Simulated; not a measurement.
# TiH3: one candidate structure

Aim: relax TiH3 from this start, K3N type (P6_3/mcm, No. 193), and see where it ends.

Method: DFT PBE, scalar-relativistic, plane waves, PAW.

1 further run of the same task is left out (it didn't finish).

## Step 1: The starting structure

The structure is hexagonal, space group P6_3/mcm (No. 193). Conventional cell: a = 4.712 Å, b = 4.712 Å, c = 4.588 Å, α = 90.00°, β = 90.00°, γ = 120.00°. Ti (site symmetry -3m) has 6 H at 1.68 Å as nearest neighbours. H (site symmetry m2m) has 2 Ti at 1.68 Å as nearest neighbours.

Coordinates:

```
Ti H
1.0
     4.71210    0.00000    0.00000
    -2.35605    4.08080    0.00000
     0.00000    0.00000    4.58762
Ti H
2 6
Cartesian
  0.0000 0.0000 0.0000
  0.0000 0.0000 2.2938
  1.2251 0.0000 1.1469
  0.6126 1.0610 3.4407
  -0.6126 1.0610 1.1469
  3.4870 0.0000 3.4407
  1.7435 3.0198 1.1469
  -1.7435 3.0198 3.4407
```

## Step 2: Probe: one point at the start

Contents of input.yaml:

```yaml
crystal:
  lattice:
    - [4.7121002818, 0.0, 0.0]
    - [-2.3560501409, 4.0807985492, 0.0]
    - [0.0, 0.0, 4.5876195935]
  atoms:
    - { symbol: Ti, position: [0.0, 0.0, 0.0] }
    - { symbol: Ti, position: [0.0, 0.0, 0.5] }
    - { symbol: H, position: [0.26, 0.0, 0.25] }
    - { symbol: H, position: [0.26, 0.26, 0.75] }
    - { symbol: H, position: [0.0, 0.26, 0.25] }
    - { symbol: H, position: [0.74, 0.0, 0.75] }
    - { symbol: H, position: [0.74, 0.74, 0.25] }
    - { symbol: H, position: [0.0, 0.74, 0.75] }
basis:
  ecutwfc: 420
kpoints:
  mp_grid: { grid: [6, 6, 4] }
hamiltonian:
  xc: pbe
scf:
  occupations: { method: gaussian, width: 0.1 }
  lower_state_search: "off"
output:
  forces: true
  stress: true
  eigenvalues: true
```

Run with:

```bash
dft run input.yaml --threads 1 --pin off --max-ram 2560MiB --backend cpu --events-out ev --progress --plain --runs-dir out
```

Standard output (excerpt; [...] marks lines left out):

```text
Warning: RAYON_NUM_THREADS=1 ignored (pool sized by the plan → 1); use --threads N
[...]
Pseudopotentials: kind: paw
Pseudopotential: Ti, paw, valence charge 12, recommended cutoff 420 eV (normal), Ti.paw
Pseudopotential: H, paw, valence charge 1, recommended cutoff 420 eV (normal), H.paw
Functional definition: PBE
[...]
Crystal: 8 atoms, lattice volume = 88.216 Å³
Basis set: ecut = 420 eV, 1725 PW (Γ), exchange–correlation on 64×64×64 points (8 copies of the dense FFT grid, shifted against one another)
Bands: 23, of which v1, the nominal top of the filled ones, is band 15 counted from 1 (14 counted from 0)
Symmetry: 24 space group operations
Space group: P63/mcm (ITA 193), of the structure as read, at distance tolerance 4.5e-5 Å
[...]
Fermi energy:    3.281180 eV
[...]
--- Forces (eV/Å), atoms counted from 1 ---
  atom   1  Ti     0.00000000    -0.00000000     0.00000000
  atom   2  Ti     0.00000000    -0.00000000    -0.00000000
  atom   3  H      2.41671649     0.00000000     0.00000000
  atom   4  H      1.20835824     2.09293787     0.00000000
  atom   5  H     -1.20835824     2.09293787     0.00000000
  atom   6  H     -2.41671649     0.00000000     0.00000000
  atom   7  H     -1.20835824    -2.09293787     0.00000000
  atom   8  H      1.20835824    -2.09293787     0.00000000
[...]
--- Stress (GPa, compression-positive) ---
       15.800118      -0.000000       0.000000
        0.000000      15.800118       0.000000
        0.000000       0.000000      52.108801
  P = ⅓ Tr σ = 27.9030 GPa (279.030 kbar)
--- Band table (eV; the first three rows and the last of 21) ---
[... band rows left out ...]
[...]
```

Wall time 2.3 s (1 thread of Arm Neoverse V2, shared host); peak memory 0.33 GiB.

From the probe: pressure 27.9 GPa, largest force 2.42 eV/Å, gap on this mesh none (metal). Stress or forces are large, so a loose relaxation on a coarse mesh comes first.

## Step 3: Coarse relaxation

input.yaml, as its differences from that of step 2:

```diff
@@ -27 +27,6 @@
   eigenvalues: true
+relax:
+  adjacent_minimum: "off"
+  f_tol: 0.04
+  max_steps: 70
+  cell: { stress_tol: 0.4 }
```

Run with:

```bash
dft run input.yaml --threads 1 --pin off --max-ram 2560MiB --backend cpu --events-out ev --progress --plain --runs-dir out
```

Standard output:

```text
Warning: RAYON_NUM_THREADS=1 ignored (pool sized by the plan → 1); use --threads N
Engine: dft, aarch64-unknown-linux-gnu
[... 4 set-up lines as earlier in the session ...]
  parameter kappa = 0.804
  parameter beta = 0.06672455060314922
  exchange = pbe_x(kappa = kappa, mu = beta*pi^2/3)
  correlation = pbe_c(beta = beta)
Crystal: 8 atoms, lattice volume = 88.216 Å³
Basis set: ecut = 420 eV, 1725 PW (Γ), exchange–correlation on 64×64×64 points (8 copies of the dense FFT grid, shifted against one another)
Bands: 23, of which v1, the nominal top of the filled ones, is band 15 counted from 1 (14 counted from 0)
[... 2 set-up lines as earlier in the session ...]
k-points: 21 of 144
Non-local potential: Ti, projectors of the file, l = 0: 3, l = 1: 2, l = 2: 3, l = 3: 1
Non-local potential: H, projectors of the file, l = 0: 2, l = 1: 1
PAW form: soft (Blöchl's): semilocal exchange-correlation on the pseudo side does not see the compensation charge
PAW one-centre angular grid: Ti, 590 points (default); XC on 64 Gauss nodes
PAW one-centre angular grid: H, 110 points (default); XC on 64 Gauss nodes
Initial density: superposition of atomic densities (neutral atoms: chi_scale 0, normalization atom), corrected by the library's trained network
Initial wavefunctions: pseudopotential atomic-orbital guess
Functional: x = pbe(κ = 0.804, μ = 0.2195149727645171), c = pbe(β = 0.06672455060314922)
SCF iter   1: F=—  HF=-5090.351120 eV  |F-HF|=—  |Δ(HF+E_count)|=         —  Δρ=1.79e-2  dr2=2.89e-1  ethr=1.77e-3  ⟨swp⟩=5.4  Hψ=2267  notcnv=0
preconditioner: auto → LDOS  [insulator: Δε(μ)=0.113 eV  Ē_g=6.032 eV  σ=0.100 eV  W_gap=0.51  n_scr=20 (ndim 8)  ℏωp=14.8 eV  f_vac=0.094  D(μ)=2.75/eV (n_scr^D=20)  ε∞_Penn≈7.0  β→1.0]
SCF iter   2: F=—  HF=-5090.255031 eV  |F-HF|=—  |Δ(HF+E_count)|=   9.61e-2  Δρ=4.72e-3  dr2=1.40e-2  ethr=9.65e-4  ⟨swp⟩=2.9  Hψ=1012  notcnv=0  defer=35
SCF iter   3: F=—  HF=-5090.262103 eV  |F-HF|=—  |Δ(HF+E_count)|=   7.07e-3  Δρ=1.81e-3  dr2=3.12e-3  ethr=4.67e-5  ⟨swp⟩=2.0  Hψ=732  notcnv=0  defer=35
SCF iter   4: F=—  HF=-5090.261683 eV  |F-HF|=—  |Δ(HF+E_count)|=   4.20e-4  Δρ=7.21e-4  dr2=2.60e-4  ethr=1.04e-5  ⟨swp⟩=2.0  Hψ=872  notcnv=0  defer=35
SCF iter   5: F=—  HF=-5090.261667 eV  |F-HF|=—  |Δ(HF+E_count)|=   1.51e-5  Δρ=9.52e-5  dr2=5.21e-6  ethr=8.68e-7  ⟨swp⟩=2.3  Hψ=761  notcnv=0  defer=35
SCF iter   6: F=—  HF=-5090.261684 eV  |F-HF|=—  |Δ(HF+E_count)|=   1.64e-5  Δρ=2.28e-5  dr2=2.91e-7  ethr=1.74e-8  ⟨swp⟩=3.0  Hψ=859  notcnv=0  defer=35
SCF iter   7: F=-5090.261684 eV  HF=-5090.261684 eV  |F-HF|=1.28e-8  |Δ(HF+E_count)|=   5.83e-7  Δρ=3.56e-6  dr2=7.41e-9  ethr=3.33e-10  ⟨swp⟩=9.3  Hψ=2070  notcnv=0
SCF 1 converged in 7 iterations: F = -5090.261684 eV  dr2 = 7.41e-9
relax step   1: F+E_penalty+E_count = -5090.26168444 eV  Δ(F+E_penalty+E_count) = +0.000e0 eV  max|allowed force component| = 2.417e0 eV/Å  Δτ_max = 0.0000 Å  P = +27.903 GPa  Ω = 88.216 Å³  (7 SCF iters, dr2 threshold 1.00e-7 eV, accepted)
Crystal: 8 atoms, lattice volume = 94.784 Å³
Basis set: ecut = 420 eV, 1823 PW (Γ), exchange–correlation on 64×64×64 points (8 copies of the dense FFT grid, shifted against one another)
Initial density: handed on by an earlier stage of this run
Initial wavefunctions: those handed on with the density
iter 1 solved again at ethr=1.51e-3 eV; its pass at ethr=3.10e-3 eV (dr2=4.53e-1 eV) is discarded
SCF iter   1: F=—  HF=-5092.258210 eV  |F-HF|=—  |Δ(HF+E_count)|=         —  Δρ=1.87e-2  dr2=4.54e-1  ethr=1.51e-3  ⟨swp⟩=1.0  Hψ=2662  notcnv=0
preconditioner: auto → LDOS  [metal: Δε(μ)=0.035 eV  Ē_g=5.300 eV  σ=0.100 eV  W_gap=0.19  n_scr=20 (ndim 8)  ℏωp=14.3 eV  f_vac=0.087  D(μ)=4.39/eV (n_scr^D=28)  β→1.0]
SCF iter   2: F=—  HF=-5092.114406 eV  |F-HF|=—  |Δ(HF+E_count)|=   1.44e-1  Δρ=8.00e-3  dr2=2.53e-2  ethr=1.51e-3  ⟨swp⟩=2.0  Hψ=798  notcnv=0
SCF iter   3: F=—  HF=-5092.121806 eV  |F-HF|=—  |Δ(HF+E_count)|=   7.40e-3  Δρ=1.90e-3  dr2=5.72e-3  ethr=8.43e-5  ⟨swp⟩=2.9  Hψ=1016  notcnv=0  defer=9
SCF iter   4: F=—  HF=-5092.121622 eV  |F-HF|=—  |Δ(HF+E_count)|=   1.84e-4  Δρ=6.65e-4  dr2=4.68e-4  ethr=1.91e-5  ⟨swp⟩=2.4  Hψ=643  notcnv=0  defer=9
SCF iter   5: F=—  HF=-5092.121801 eV  |F-HF|=—  |Δ(HF+E_count)|=   1.79e-4  Δρ=2.03e-4  dr2=4.70e-5  ethr=1.56e-6  ⟨swp⟩=2.0  Hψ=617  notcnv=0  defer=9
SCF iter   6: F=-5092.121796 eV  HF=-5092.121795 eV  |F-HF|=9.99e-7  |Δ(HF+E_count)|=   5.59e-6  Δρ=3.84e-5  dr2=5.45e-7  ethr=2.67e-9  ⟨swp⟩=7.1  Hψ=2723  notcnv=0
SCF 2 converged in 6 iterations: F = -5092.121796 eV  dr2 = 5.45e-7
relax step   2: F+E_penalty+E_count = -5092.12179637 eV  Δ(F+E_penalty+E_count) = -1.860e0 eV  max|allowed force component| = 9.206e-1 eV/Å  Δτ_max = 0.0735 Å  P = +11.519 GPa  Ω = 94.784 Å³  energy of the carried Pulay correction = -6.383e-3 eV  (6 SCF iters, dr2 threshold 8.00e-7 eV, accepted)
Crystal: 8 atoms, lattice volume = 100.983 Å³
Basis set: ecut = 420 eV, 1961 PW (Γ), exchange–correlation on 64×64×64 points (8 copies of the dense FFT grid, shifted against one another)
iter 1 solved again at ethr=5.06e-4 eV; its pass at ethr=3.10e-3 eV (dr2=1.52e-1 eV) is discarded
SCF iter   1: F=—  HF=-5092.695965 eV  |F-HF|=—  |Δ(HF+E_count)|=         —  Δρ=1.10e-2  dr2=1.53e-1  ethr=5.06e-4  ⟨swp⟩=1.0  Hψ=2683  notcnv=0
preconditioner: auto → LDOS  [metal: Δε(μ)=0.026 eV  Ē_g=4.862 eV  σ=0.100 eV  W_gap=0.14  n_scr=20 (ndim 8)  ℏωp=13.8 eV  f_vac=0.081  D(μ)=5.38/eV (n_scr^D=58)  β→1.0]
SCF iter   2: F=—  HF=-5092.643027 eV  |F-HF|=—  |Δ(HF+E_count)|=   5.29e-2  Δρ=4.82e-3  dr2=9.14e-3  ethr=5.06e-4  ⟨swp⟩=2.0  Hψ=798  notcnv=0
SCF iter   3: F=—  HF=-5092.645381 eV  |F-HF|=—  |Δ(HF+E_count)|=   2.35e-3  Δρ=1.20e-3  dr2=2.05e-3  ethr=3.05e-5  ⟨swp⟩=2.6  Hψ=831  notcnv=0
SCF iter   4: F=—  HF=-5092.645211 eV  |F-HF|=—  |Δ(HF+E_count)|=   1.70e-4  Δρ=3.35e-4  dr2=1.87e-4  ethr=6.83e-6  ⟨swp⟩=2.0  Hψ=571  notcnv=0
SCF iter   5: F=—  HF=-5092.645358 eV  |F-HF|=—  |Δ(HF+E_count)|=   1.47e-4  Δρ=1.41e-4  dr2=2.67e-5  ethr=6.23e-7  ⟨swp⟩=2.0  Hψ=619  notcnv=0
SCF iter   6: F=-5092.645355 eV  HF=-5092.645355 eV  |F-HF|=3.59e-7  |Δ(HF+E_count)|=   3.38e-6  Δρ=3.13e-5  dr2=5.07e-7  ethr=2.67e-9  ⟨swp⟩=4.9  Hψ=2632  notcnv=0
SCF 3 converged in 6 iterations: F = -5092.645355 eV  dr2 = 5.07e-7
relax step   3: F+E_penalty+E_count = -5092.64535494 eV  Δ(F+E_penalty+E_count) = -5.236e-1 eV  max|allowed force component| = 2.276e-1 eV/Å  Δτ_max = 0.0274 Å  P = +2.993 GPa  Ω = 100.983 Å³  energy of the carried Pulay correction = -1.200e-2 eV  (6 SCF iters, dr2 threshold 8.00e-7 eV, accepted)
[... from here on, the SCF cycles and remarks between the steps are left out ...]
relax step   4: F+E_penalty+E_count = -5092.71822367 eV  Δ(F+E_penalty+E_count) = -7.287e-2 eV  max|allowed force component| = 3.902e-2 eV/Å  Δτ_max = 0.0206 Å  P = +0.279 GPa  Ω = 100.795 Å³  energy of the carried Pulay correction = -1.184e-2 eV  (6 SCF iters, dr2 threshold 8.00e-7 eV, accepted)
relax step   5: F+E_penalty+E_count = -5092.74301080 eV  Δ(F+E_penalty+E_count) = -2.479e-2 eV  max|allowed force component| = 1.157e-2 eV/Å  Δτ_max = 0.0311 Å  P = -0.545 GPa  Ω = 96.811 Å³  energy of the carried Pulay correction = -8.261e-3 eV  (5 SCF iters, dr2 threshold 8.00e-7 eV, accepted)
relax step   6: F+E_penalty+E_count = -5092.78123646 eV  Δ(F+E_penalty+E_count) = -3.823e-2 eV  max|allowed force component| = 1.161e-2 eV/Å  Δτ_max = 0.0615 Å  P = -0.801 GPa  Ω = 88.019 Å³  energy of the carried Pulay correction = +1.990e-4 eV  (6 SCF iters, dr2 threshold 8.00e-7 eV, accepted)
relax step   7: F+E_penalty+E_count = -5092.81960501 eV  Δ(F+E_penalty+E_count) = -3.837e-2 eV  max|allowed force component| = 2.816e-2 eV/Å  Δτ_max = 0.0675 Å  P = -0.160 GPa  Ω = 79.185 Å³  energy of the carried Pulay correction = +9.594e-3 eV  (6 SCF iters, dr2 threshold 8.00e-7 eV, accepted)
relax step   8: F+E_penalty+E_count = -5092.84417655 eV  Δ(F+E_penalty+E_count) = -2.457e-2 eV  max|allowed force component| = 8.379e-2 eV/Å  Δτ_max = 0.0721 Å  P = +0.913 GPa  Ω = 70.787 Å³  energy of the carried Pulay correction = +1.950e-2 eV  (7 SCF iters, accepted)
relax step   9: F+E_penalty+E_count = -5092.84801356 eV  Δ(F+E_penalty+E_count) = -3.837e-3 eV  max|allowed force component| = 8.142e-2 eV/Å  Δτ_max = 0.0783 Å  P = +2.610 GPa  Ω = 63.192 Å³  energy of the carried Pulay correction = +2.941e-2 eV  (6 SCF iters, dr2 threshold 8.00e-7 eV, rejected (line search))
relax step  10: F+E_penalty+E_count = -5092.85515636 eV  Δ(F+E_penalty+E_count) = -1.098e-2 eV  max|allowed force component| = 1.594e-2 eV/Å  Δτ_max = 0.0459 Å  P = +0.288 GPa  Ω = 67.332 Å³  energy of the carried Pulay correction = +2.388e-2 eV  (7 SCF iters, accepted)
relax step  11: F+E_penalty+E_count = -5092.85417104 eV  Δ(F+E_penalty+E_count) = +9.853e-4 eV  max|allowed force component| = 3.111e-2 eV/Å  Δτ_max = 0.0022 Å  P = -0.438 GPa  Ω = 69.046 Å³  energy of the carried Pulay correction = +2.168e-2 eV  (6 SCF iters, accepted)
relax step  12: F+E_penalty+E_count = -5092.85565815 eV  Δ(F+E_penalty+E_count) = -1.487e-3 eV  max|allowed force component| = 4.795e-4 eV/Å  Δτ_max = 0.0020 Å  P = +0.005 GPa  Ω = 68.429 Å³  energy of the carried Pulay correction = +2.247e-2 eV  (6 SCF iters, dr2 threshold 7.35e-7 eV, accepted)
relax step  13: F+E_penalty+E_count = -5092.86601060 eV  Δ(F+E_penalty+E_count) = -1.035e-2 eV  max|allowed force component| = 6.330e-5 eV/Å  Δτ_max = 0.0000 Å  P = +0.231 GPa  Ω = 68.429 Å³  stress off target by 8.31e-1 GPa  SCF on the basis re-selected at this cell (its energy is not comparable with the rows above)  (6 SCF iters)
relax step  14: F+E_penalty+E_count = -5092.86754067 eV  Δ(F+E_penalty+E_count) = -1.530e-3 eV  max|allowed force component| = 6.777e-3 eV/Å  Δτ_max = 0.0022 Å  P = +0.061 GPa  Ω = 68.033 Å³  energy of the carried Pulay correction = +4.887e-4 eV  (6 SCF iters, dr2 threshold 8.00e-7 eV, accepted)
iter 1 solved again at ethr=1.56e-8 eV; its pass at ethr=3.10e-3 eV (dr2=4.69e-6 eV) is discarded
SCF iter   1: F=—  HF=-5092.866967 eV  |F-HF|=—  |Δ(HF+E_count)|=         —  Δρ=2.93e-5  dr2=6.48e-8  ethr=1.56e-8  ⟨swp⟩=2.6  Hψ=3135  notcnv=0
preconditioner: auto → Kerker (q_TF=auto, 2.380 Å⁻¹)  [metal: Δε(μ)=0.091 eV  Ē_g=5.238 eV  σ=0.100 eV  W_gap=0.47  n_scr=22 (ndim 8)  ℏωp=16.8 eV  f_vac=0.000  D(μ)=4.28/eV (n_scr^D=40)]
SCF iter   2: F=—  HF=-5092.867029 eV  |F-HF|=—  |Δ(HF+E_count)|=   6.12e-5  Δρ=1.56e-5  dr2=1.72e-8  ethr=2.16e-10  ⟨swp⟩=2.0  Hψ=623  notcnv=0
iter 3 did not close the SCF: its close was put off for the readings that it lacked (scf_convergence_deferred on its scf_iter line)
SCF iter   3: F=-5092.867029 eV  HF=-5092.867029 eV  |F-HF|=2.46e-10  |Δ(HF+E_count)|=   1.32e-7  Δρ=7.87e-7  dr2=8.93e-11  ethr=5.74e-11  ⟨swp⟩=2.0  Hψ=634  notcnv=0
iter 4 did not close the SCF: its close was put off for the readings that it lacked (scf_convergence_deferred on its scf_iter line)
SCF iter   4: F=-5092.867029 eV  HF=-5092.867029 eV  |F-HF|=9.09e-12  |Δ(HF+E_count)|=  2.65e-10  Δρ=1.57e-7  dr2=9.28e-12  ethr=1.00e-12  ⟨swp⟩=2.1  Hψ=567  notcnv=0
iter 5 did not close the SCF: its close was put off for the readings that it lacked (scf_convergence_deferred on its scf_iter line)
SCF iter   5: F=-5092.867029 eV  HF=-5092.867029 eV  |F-HF|=0.00e0  |Δ(HF+E_count)|=  1.09e-11  Δρ=3.37e-8  dr2=7.35e-13  ethr=1.00e-12  ⟨swp⟩=1.0  Hψ=483  notcnv=0
iter 6 did not close the SCF: its close was put off for the readings that it lacked (scf_convergence_deferred on its scf_iter line)
SCF iter   6: F=-5092.867029 eV  HF=-5092.867029 eV  |F-HF|=2.73e-12  |Δ(HF+E_count)|=  2.73e-12  Δρ=8.00e-9  dr2=5.41e-14  ethr=1.00e-12  ⟨swp⟩=1.0  Hψ=483  notcnv=0
SCF iter   7: F=-5092.867029 eV  HF=-5092.867029 eV  |F-HF|=1.82e-12  |Δ(HF+E_count)|=  3.64e-12  Δρ=2.54e-9  dr2=3.93e-15  ethr=1.00e-12  ⟨swp⟩=1.0  Hψ=1050  notcnv=0
SCF 15 converged in 7 iterations: F = -5092.867029 eV  dr2 = 3.93e-15
relax step  15: F+E_penalty+E_count = -5092.86702879 eV  Δ(F+E_penalty+E_count) = +5.119e-4 eV  max|allowed force component| = 6.739e-3 eV/Å  Δτ_max = 0.0000 Å  P = +0.058 GPa  Ω = 68.033 Å³  stress off target by 2.75e-1 GPa  SCF on the basis re-selected at this cell (its energy is not comparable with the rows above)  (7 SCF iters)
basis re-selected at this cell: Δ(F+E_penalty+E_count) = +5.119e-4 eV, ΔP = -0.003 GPa vs the last step (what re-selecting the basis moved, of the pressure what is left beyond the Pulay correction that the steps carried, after the strain that the cell walked since its last selection, with what the two solves' SCF thresholds leave and, on support functions, any second-order correction that the steps lacked; it is no measure of the basis error at this ecutwfc). This SCF's stress stands 2.75e-1 GPa from its target on what of the cell is left free (relax.cell.stress_tol is 4.00e-1 GPa) and its largest allowed force component is 6.74e-3 eV/Å (relax.f_tol is 4.00e-2 eV/Å): within both
SCF converged after 7 iterations
Free energy (F): -5092.867029 eV
Harris-Foulkes:  -5092.867029 eV  (|F-HF|=1.82e-12)
Internal energy: -5092.845638 eV  (E = F + TS)
E sigma→0 (E₀):  -5092.856333 eV
Entropy (-TS):   -0.021391 eV (-2.674 meV/atom)
Fermi energy:    6.666224 eV
--- Per-component energies (eV) ---
  E_band       = -484.470606
  E_kinetic    = 623.987287
  E_local      = -2382.230150  (includes V_loc(G=0)·N_el)
  E_nonlocal   = 22.657401
  E_hartree    = 953.490015
  E_xc         = -248.141601
  E_vxc        = -312.664540  (∫ρ·V_xc dr)
  E_paw        = -2096.847460  (= ΣΔE_a)
  E_vpaw       = -343.193900  (= ΣTr[D̂ρ^β])
  E_aug_tail   = -0.006735  (compensation charges beyond the density's cutoff)
  E_ewald      = -1965.754395
  E_smearing   = -0.021391  (= −TS)
  E_closure    = -0.000000  (closes the sum)
  Σ components = -5092.867029   (vs F -5092.867029, Δ=0.00e0)
--- Forces (eV/Å), atoms counted from 1 ---
  atom   1  Ti     0.00000000     0.00000000     0.00000000
  atom   2  Ti     0.00000000     0.00000000    -0.00000000
  atom   3  H     -0.00673907     0.00000000     0.00000000
  atom   4  H     -0.00336954    -0.00583621     0.00000000
  atom   5  H      0.00336954    -0.00583621     0.00000000
  atom   6  H      0.00673907     0.00000000     0.00000000
  atom   7  H      0.00336954     0.00583621     0.00000000
  atom   8  H     -0.00336954     0.00583621     0.00000000
  max |Σ_I F_I| component: 1.73e-18 eV/Å
--- Stress (GPa, compression-positive) ---
       -0.050654       0.000000       0.000000
       -0.000000      -0.050654       0.000000
        0.000000       0.000000       0.274520
  P = ⅓ Tr σ = 0.0577 GPa (0.577 kbar)
--- Band table (eV; the first three rows and the last of 21) ---
  k-point 0: bands = ["-50.8519", "-50.7416", "-27.2170", "-27.2170", "-27.1992", "-27.1159", "-27.1159", "-26.3997", "-2.0362", "1.2542", "3.2869", "3.2869", "5.3548", "5.9573", "6.4515", "6.4515", "7.2439", "7.2439", "7.3158", "7.3158", "8.8452", "8.8452", "12.0454"]
  k-point 1: bands = ["-50.8359", "-50.7579", "-27.2023", "-27.2023", "-27.1308", "-27.1308", "-27.0864", "-26.5214", "-1.6900", "0.5142", "3.5901", "3.5901", "5.7046", "5.7973", "5.7973", "6.4808", "6.6390", "6.6390", "7.6426", "7.6426", "9.8509", "9.8509", "12.0396"]
  k-point 2: bands = ["-50.7971", "-50.7971", "-27.1667", "-27.1667", "-27.1667", "-27.1667", "-26.8083", "-26.8083", "-0.7420", "-0.7420", "4.4641", "4.4641", "4.4641", "4.4641", "6.4428", "6.4428", "7.1286", "7.1286", "7.1286", "7.1286", "11.4937", "11.4937", "11.4937"]
  k-point 20: bands = ["-50.7950", "-50.7950", "-27.1857", "-27.1857", "-27.1857", "-27.1857", "-26.8028", "-26.8028", "2.0337", "2.0337", "2.0337", "2.0337", "3.0534", "3.0534", "7.1455", "7.1455", "7.1455", "7.1455", "7.9586", "7.9586", "9.5470", "9.5470", "9.5470"]
--- Relaxed structure (13 steps of the walk, 12 accepted, 2 SCFs on fresh bases) ---
  F+E_penalty+E_count = -5092.86702879 eV   max|allowed force component| = 6.739e-3 eV/Å   (the final SCF, on the basis selected at the relaxed cell)
  cell:  # Å, volume = 68.0329 Å³
    - [3.842984022791535, 5.436358007745805e-34, 0.0]
    - [-1.9214920113957674, 3.328121790075187, 0.0]
    - [0.0, 0.0, 5.319261747584896]
  atoms:
    - { symbol: Ti, position: [5.734403194366341e-19, -1.2287876961525221e-18, -8.357941982013625e-35] }
    - { symbol: Ti, position: [5.734403194366346e-19, -1.228787696152522e-18, 0.5000000000000001] }
    - { symbol: H, position: [0.344331022764657, -1.2287876961525221e-18, 0.25000000000000006] }
    - { symbol: H, position: [0.344331022764657, 0.34433102276465694, 0.7500000000000002] }
    - { symbol: H, position: [-2.7755575615628914e-17, 0.34433102276465694, 0.25000000000000006] }
    - { symbol: H, position: [0.6556689772353431, -1.2287876961525223e-18, 0.7500000000000002] }
    - { symbol: H, position: [0.6556689772353432, 0.6556689772353435, 0.25000000000000006] }
    - { symbol: H, position: [1.6653345369377348e-16, 0.6556689772353435, 0.7500000000000002] }
```

Run time: 38 s. Hardware: 1 thread of Arm Neoverse V2, shared host; peak memory 0.36 GiB.

Relaxation path:

```csv
step,energy from step 1 (eV/cell),largest force component (eV/Å),pressure (GPa),volume (Å³)
1,0.0000,2.4167,27.90,88.22
2,-1.8601,0.9206,11.52,94.78
3,-2.3837,0.2276,2.99,100.98
4,-2.4565,0.0390,0.28,100.79
5,-2.4813,0.0116,-0.54,96.81
6,-2.5196,0.0116,-0.80,88.02
7,-2.5579,0.0282,-0.16,79.19
8,-2.5825,0.0838,0.91,70.79
9,-2.5863,0.0814,2.61,63.19
10,-2.5935,0.0159,0.29,67.33
11,-2.5925,0.0311,-0.44,69.05
12,-2.5940,0.0005,0.01,68.43
13,-2.6043,0.0001,0.23,68.43
14,-2.6059,0.0068,0.06,68.03
15,-2.6053,0.0067,0.06,68.03
```

Step 1 is the start. Steps 13, 15 each repeat the geometry before them on a plane-wave basis chosen anew, so the energy can jump there without any move. Step 9 was tried and not accepted. The walk judges its steps with a correction for the finite basis (Pulay term) that this column leaves out, so accepted steps can climb here and lower ones be refused.

|  | before | after | change |
| --- | --- | --- | --- |
| a (Å) | 4.712 | 3.843 | -18.4 % |
| b (Å) | 4.712 | 3.843 | -18.4 % |
| c (Å) | 4.588 | 5.319 | +15.9 % |
| volume (Å³/atom) | 11.03 | 8.50 | -22.9 % |
| shortest distance (Å) | 1.678 | 1.876 | +11.8 % |
| space group (0.01 Å) | P6_3/mcm | P6_3/mcm | same |

Forces and stress were held to the start's 24 operations: a distortion of lower symmetry was not tested.

(Part 1 of 2 ends here.)
